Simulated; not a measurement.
# Mg3Zn: the cost of one run

Computed with an electronic-structure code (DFT PBE, scalar-relativistic, plane waves, PAW, unless a step's input says otherwise).

## 1. The system as given

It takes space group Fm-3m (No. 225, cubic). Conventional cell: a = 6.867 Å, b = 6.867 Å, c = 6.867 Å, α = 90.00°, β = 90.00°, γ = 90.00°. Mg (site symmetry m-3m) has 8 Mg at 2.97 Å as nearest neighbours. Mg (site symmetry -43m) has 4 Mg at 2.97 Å and 4 Zn at 2.97 Å as nearest neighbours. Zn (site symmetry m-3m) has 8 Mg at 2.97 Å as nearest neighbours.

Coordinates:

```cif
data_structure
_symmetry_space_group_name_H-M 'P 1'
_symmetry_Int_Tables_number 1
_cell_length_a 4.8560
_cell_length_b 4.8560
_cell_length_c 4.8560
_cell_angle_alpha 60.000
_cell_angle_beta 60.000
_cell_angle_gamma 60.000
_cell_volume 80.97
loop_
_atom_site_label
_atom_site_type_symbol
_atom_site_fract_x
_atom_site_fract_y
_atom_site_fract_z
_atom_site_occupancy
Mg1 Mg 0.50000 0.50000 0.50000 1
Mg2 Mg 0.25000 0.25000 0.25000 1
Mg3 Mg 0.75000 0.75000 0.75000 1
Zn1 Zn 0.00000 0.00000 0.00000 1
```

The structure comes from the Materials Project (structure only).

## 2. One atom moved

Against the listed cell: atom 3 (Mg) moved by 0.23 Å.

Contents of input.yaml:

```yaml
crystal:
  lattice:
    - [0.0, 3.433711, 3.433711]
    - [3.433711, 0.0, 3.433711]
    - [3.433711, 3.433711, 0.0]
  atoms:
    - { symbol: Mg, position: [0.5, 0.5, 0.5] }
    - { symbol: Mg, position: [0.25, 0.25, 0.25] }
    - { symbol: Mg, position: [0.7172366137, 0.7827633863, 0.7827633863] }
    - { symbol: Zn, position: [0.0, 0.0, 0.0] }
basis:
  ecutwfc: 420
kpoints:
  mp_grid: { grid: [10, 10, 10] }
hamiltonian:
  xc: pbe
scf:
  occupations: { method: gaussian, width: 0.1 }
output:
  forces: true
  stress: true
  eigenvalues: true
  populations: true
```

Q: Estimate wall time and peak memory on 1 thread of an Arm CPU, shared host.

About 43 s, with a peak of 0.56 GiB.
